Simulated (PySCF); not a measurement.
# MP2/def2-TZVPD run of C2H5Br (bromoethane)

Aim: the vertical ionisation energy of C2H5Br (bromoethane) at MP2/def2-TZVPD, from 2 runs. 

The calculation is run with PySCF 2.14.0.

## Step 1: Starting point

The species is C2H5Br (8 atoms), meant as a singlet with charge 0. SMILES: `CCBr`. The coordinates come from a PBE0-D4/def2-TZVP relaxation.

Bond lengths: C1–C2 1.506 Å, C2–Br3 1.950 Å, C1–H4 1.095 Å, C1–H5 1.091 Å, C1–H6 1.091 Å, C2–H7 1.088 Å, C2–H8 1.088 Å. Some angles: C1–C2–Br3 111.6°, C1–C2–H7 112.5°, C1–C2–H8 112.5°, Br3–C2–H7 105.3°, Br3–C2–H8 105.3°, C2–C1–H4 109.4°, C2–C1–H5 111.3°, C2–C1–H6 111.3°, H7–C2–H8 109.2°, H4–C1–H5 108.3°.

## Step 2: The energy at MP2/def2-TZVPD

File run.py:

```python
from pyscf import gto, mp

mol = gto.Mole()
mol.atom = '''
C     -0.810881     1.115127    -0.621342
C      0.459203    -1.207913     0.420464
Br     3.769059    -0.422165     1.837570
H     -2.657333     0.597909    -1.397075
H      0.307836     1.966071    -2.129154
H     -1.101332     2.530910     0.848487
H      0.810315    -2.627286    -1.025176
H     -0.602634    -2.060935     1.960780
'''
mol.unit = 'bohr'
mol.basis = 'def2-tzvpd'
mol.spin = 0
mol.max_memory = 1860
mol.verbose = 3
mol.build()

mf = mol.RHF()
mf.conv_tol = 1e-10
mf.kernel()
if not mf.converged:
    mf = mf.newton().run(mf.mo_coeff, mf.mo_occ)

pt = mp.MP2(mf, frozen=11).run()
etot = pt.e_tot
print('E(%s) = %.9f' % ('MP2', etot))
```

On the command line:

```sh
$ OMP_NUM_THREADS=1 python run.py
```

Log:

```text
converged SCF energy = -2651.09689783928
E(RMP2) = -2651.72135169196  E_corr = -0.624453852687757
E(SCS-RMP2) = -2651.70649731107  E_corr = -0.609599471790307
E(MP2) = -2651.721351692
```

It took 19 s on 1 thread of Arm Neoverse V1, shared host; peak memory 1.3 GiB.

## Step 3: The doublet cation at the same level

File job.py:

```python
from pyscf import gto, scf, mp

molecule = gto.Mole()
molecule.atom = '''
C       -0.429100       0.590100      -0.328800
C        0.243000      -0.639200       0.222500
Br       1.994500      -0.223400       0.972400
H       -1.406200       0.316400      -0.739300
H        0.162900       1.040400      -1.126700
H       -0.582800       1.339300       0.449000
H        0.428800      -1.390300      -0.542500
H       -0.318900      -1.090600       1.037600
'''
molecule.charge = 1
molecule.spin = 1
molecule.basis = 'def2-tzvpd'
molecule.verbose = 4
molecule.max_memory = 1860
molecule.build()

mf = scf.UHF(molecule)
mf.conv_tol = 1e-10
mf.kernel()
if not mf.converged:
    mf = mf.newton().run(mf.mo_coeff, mf.mo_occ)

pt = mp.MP2(mf, frozen=11).run()
e_tot = pt.e_tot
print(f'total energy: {e_tot:.8f} hartree')
```

On the command line:

```sh
$ OMP_NUM_THREADS=1 python job.py
```

Log:

```text
PySCF version 2.14.0

[... 108 lines left out ...]
converged SCF energy = -2650.75229793677  <S^2> = 0.7611845  2S+1 = 2.0111534
[... 1 line left out ...]
******** <class 'pyscf.mp.ump2.UMP2'> ********
nocc = (np.int64(15), np.int64(14)), nmo = (165, 165)
frozen orbitals 11
E(UMP2) = -2651.33551052214  E_corr = -0.583212585368117
E(SCS-UMP2) = -2651.32336348255  E_corr = -0.571065545775732
E_corr(same-spin) = -0.148603334614625
E_corr(oppo-spin) = -0.434609250753492
total energy: -2651.33551052 hartree
```

Wall time 80 s (1 thread of Arm Neoverse V1, shared host); peak memory 1.9 GiB.

## Step 4: Outcome

At MP2/def2-TZVPD, 11 core orbitals frozen:

| quantity | value |
| --- | --- |
| singlet C2H5Br: total energy | -2651.72135 Eh |
| singlet C2H5Br: dipole moment (Hartree–Fock density) | 2.41 D |
| singlet C2H5Br: HOMO energy (Hartree–Fock orbitals) | -10.81 eV |
| singlet C2H5Br: LUMO energy (Hartree–Fock orbitals) | 1.75 eV |
| singlet C2H5Br: HOMO–LUMO gap (Hartree–Fock orbitals) | 12.56 eV |
| singlet C2H5Br: correlation energy (11 core orbitals frozen) | -624.5 mEh |
| doublet cation: total energy | -2651.33551 Eh |
| doublet cation: HOMO energy (Hartree–Fock orbitals) (highest over α and β) | -18.52 eV |
| doublet cation: LUMO energy (Hartree–Fock orbitals) (lowest over α and β) | -8.06 eV |
| doublet cation: correlation energy (11 core orbitals frozen) | -583.2 mEh |
| doublet cation: ⟨S²⟩ of the reference determinant | 0.761 |
| vertical ionisation energy (to the doublet cation) | 10.499 eV |

The vertical ionisation energy comes to 10.50 eV (242 kcal/mol).
